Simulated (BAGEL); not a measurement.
**HF/3-21G (density fitting with qzvpp-jkfit) run of ScH2ClO2 (SMILES [OH][Sc]([OH])[Cl])**

Aim: the vertical singlet–triplet gap of ScH2ClO2 at HF/3-21G (density fitting with qzvpp-jkfit), from 2 runs. 

The calculation is run with BAGEL 1.2.2.

1 further run of the same task is left out (set aside as unsound or not needed).

**1. The structure to begin with**

ScH2ClO2: 6 atoms, total charge 0, spin state singlet. As SMILES, `[OH][Sc]([OH])[Cl]`. The coordinates come from a PBE0-D4/def2-TZVP relaxation. This is one conformer, not always the lowest.

Bond lengths: O1–Sc2 1.848 Å, Sc2–O3 1.848 Å, Sc2–Cl4 2.325 Å, O1–H5 0.953 Å, O3–H6 0.953 Å. Angles: O1–Sc2–O3 120.4°, O1–Sc2–Cl4 119.8°, O3–Sc2–Cl4 119.8°, Sc2–O1–H5 172.9°, Sc2–O3–H6 173.2°.

**2. A single-point energy at HF/3-21G (density fitting with qzvpp-jkfit)**

File input.json:

```json
{ "bagel": [

{
  "title": "molecule",
  "basis": "3-21g.json",
  "df_basis": "qzvpp-jkfit",
  "angstrom": true,
  "geometry": [
    { "atom": "O", "xyz": [   -1.654300,   -0.263800,   -0.038100 ] },
    { "atom": "Sc", "xyz": [    0.188800,   -0.368200,   -0.114700 ] },
    { "atom": "O", "xyz": [    1.225200,    1.109100,    0.281900 ] },
    { "atom": "Cl", "xyz": [    1.209500,   -2.369200,   -0.713300 ] },
    { "atom": "H", "xyz": [   -2.589600,   -0.097500,    0.033300 ] },
    { "atom": "H", "xyz": [    1.662600,    1.925500,    0.504700 ] }
  ]
},
{ "title": "hf", "charge": 0 },
{ "title": "print", "file": "orbitals.molden", "orbitals": true }

]}
```

The basis set 3-21G is read from a file made from the Basis Set Exchange's data (not shown).

Run with:

```bash
$ BAGEL_NUM_THREADS=1 BAGEL input.json > input.out
```

The log of the run:

```text
* using 1 threads per process

  ===============================================================
  ===============================================================

  *** Geometry ***

  { "atom" : "O", "xyz" : [     -3.126174,     -0.498510,     -0.071999 ] },
  { "atom" : "Sc", "xyz" : [      0.356780,     -0.695797,     -0.216752 ] },
  { "atom" : "O", "xyz" : [      2.315292,      2.095895,      0.532714 ] },
  { "atom" : "Cl", "xyz" : [      2.285624,     -4.477139,     -1.347942 ] },
  { "atom" : "H", "xyz" : [     -4.893635,     -0.184248,      0.062928 ] },
  { "atom" : "H", "xyz" : [      3.141859,      3.638668,      0.953745 ] },

  Number of auxiliary basis functions:      582

  Since a DF basis is specified, we compute 2- and 3-index integrals:
    o Being stored without compression. Storage requirement is 0.018 GB

  Number of basis functions:       62
  Number of electrons      :       56

    * METHOD: MOLECULE                             0.28

  *** RHF ***

  === Nuclear Repulsion ===
   250.9150914995

      * DIIS with orbital gradients will be used.

  === RHF iteration (3-21g.json) ===
      0      -1363.35891201          0.03174413           0.06
      1      -1363.52640189          0.02313550           0.07
      2      -1363.65384077          0.00093940           0.06
      3      -1363.65442805          0.00025599           0.06
      4      -1363.65448329          0.00007868           0.06
      5      -1363.65448903          0.00002093           0.06
      6      -1363.65448950          0.00000439           0.06
      7      -1363.65448952          0.00000102           0.07
      8      -1363.65448952          0.00000035           0.06
      9      -1363.65448952          0.00000017           0.07
     10      -1363.65448952          0.00000005           0.07
     11      -1363.65448952          0.00000002           0.06
     12      -1363.65448952          0.00000000           0.07
    * SCF iteration converged.

    * Permanent dipole moment:
           (    0.946450,    -1.861335,    -0.556980) a.u.

    * METHOD: HF                                   1.04

    * METHOD: PRINT                                0.01

  ===============================================================
```

It took 1.5 s on 1 thread of Intel Xeon 6975P-C (Granite Rapids), shared host; peak memory 0.12 GiB.

**3. The triplet at the same level**

File input.json:

```json
{ "bagel" : [

{
  "title" : "molecule",
  "basis" : "3-21g.json",
  "df_basis" : "qzvpp-jkfit",
  "angstrom" : "true",
  "geometry" : [
    { "atom" : "O", "xyz" : [      -1.654300,      -0.263800,      -0.038100 ] },
    { "atom" : "Sc", "xyz" : [       0.188800,      -0.368200,      -0.114700 ] },
    { "atom" : "O", "xyz" : [       1.225200,       1.109100,       0.281900 ] },
    { "atom" : "Cl", "xyz" : [       1.209500,      -2.369200,      -0.713300 ] },
    { "atom" : "H", "xyz" : [      -2.589600,      -0.097500,       0.033300 ] },
    { "atom" : "H", "xyz" : [       1.662600,       1.925500,       0.504700 ] }
  ]
},

{ "title" : "uhf", "nopen" : 2 },

{ "title" : "print", "file" : "orbitals.molden", "orbitals" : "true" }

]}
```

The basis set 3-21G is read from a file made from the Basis Set Exchange's data (not shown).

Run with:

```bash
$ BAGEL_NUM_THREADS=1 BAGEL input.json > input.out
```

The log of the run:

```text
* using 1 threads per process

  ===============================================================
  ===============================================================

  *** Geometry ***

  { "atom" : "O", "xyz" : [     -3.126174,     -0.498510,     -0.071999 ] },
  { "atom" : "Sc", "xyz" : [      0.356780,     -0.695797,     -0.216752 ] },
  { "atom" : "O", "xyz" : [      2.315292,      2.095895,      0.532714 ] },
  { "atom" : "Cl", "xyz" : [      2.285624,     -4.477139,     -1.347942 ] },
  { "atom" : "H", "xyz" : [     -4.893635,     -0.184248,      0.062928 ] },
  { "atom" : "H", "xyz" : [      3.141859,      3.638668,      0.953745 ] },

  Number of auxiliary basis functions:      582

  Since a DF basis is specified, we compute 2- and 3-index integrals:
    o Being stored without compression. Storage requirement is 0.018 GB

  Number of basis functions:       62
  Number of electrons      :       56

    * METHOD: MOLECULE                             0.27

  *** Open-shell HF ***

  === Nuclear Repulsion ===
   250.9150914995

      * DIIS with orbital gradients will be used.

  === UHF iteration (3-21g.json) ===
      0      -1363.11182580          0.06412091           0.16
      1      -1363.19284608          0.06034119           0.13
      2      -1363.30085248          0.04571083           0.13
      3      -1363.43335602          0.00290606           0.14
      4      -1363.43863085          0.00162623           0.14
      5      -1363.44170360          0.00090132           0.13
      6      -1363.44332350          0.00044529           0.14
      7      -1363.44364287          0.00025416           0.13
      8      -1363.44377258          0.00017269           0.13
      9      -1363.44379420          0.00006405           0.13
     10      -1363.44380090          0.00001966           0.15
     11      -1363.44380227          0.00000980           0.18
     12      -1363.44380255          0.00000556           0.15
     13      -1363.44380270          0.00000362           0.13
     14      -1363.44380277          0.00000152           0.13
     15      -1363.44380277          0.00000086           0.13
     16      -1363.44380277          0.00000042           0.14
     17      -1363.44380277          0.00000026           0.14
     18      -1363.44380278          0.00000016           0.14
     19      -1363.44380278          0.00000010           0.16
     20      -1363.44380278          0.00000006           0.14
     21      -1363.44380278          0.00000005           0.13
     22      -1363.44380278          0.00000004           0.12
     23      -1363.44380278          0.00000004           0.13
     24      -1363.44380278          0.00000003           0.13
     25      -1363.44380278          0.00000002           0.14
     26      -1363.44380278          0.00000002           0.14
     27      -1363.44380278          0.00000001           0.14
     28      -1363.44380278          0.00000001           0.13
    * SCF iteration converged.

    * S^2 (UHF) is 2.0028

    * Permanent dipole moment:
           (   -0.501668,     0.979645,     0.292947) a.u.

    * METHOD: UHF                                  4.22

    * METHOD: PRINT                                0.01

  ===============================================================
```

It took 4.8 s on 1 thread of Intel Xeon 6975P-C (Granite Rapids), shared host; peak memory 0.12 GiB.

**4. Summary of results**

Level: HF/3-21G (density fitting with qzvpp-jkfit).

```
                                        quantity           value
                           singlet: total energy  -1363.65449 Eh
                          singlet: dipole moment          5.49 D
                            singlet: HOMO energy       -11.44 eV
                            singlet: LUMO energy         0.84 eV
                          singlet: HOMO–LUMO gap        12.29 eV
                           triplet: total energy  -1363.44380 Eh
                          triplet: dipole moment          2.89 D
                                   triplet: ⟨S²⟩           2.003
vertical energy of the triplet above the singlet        5.733 eV
```

**Reading.** At this shape the triplet lies 5.73 eV (553 kJ/mol) above the singlet.
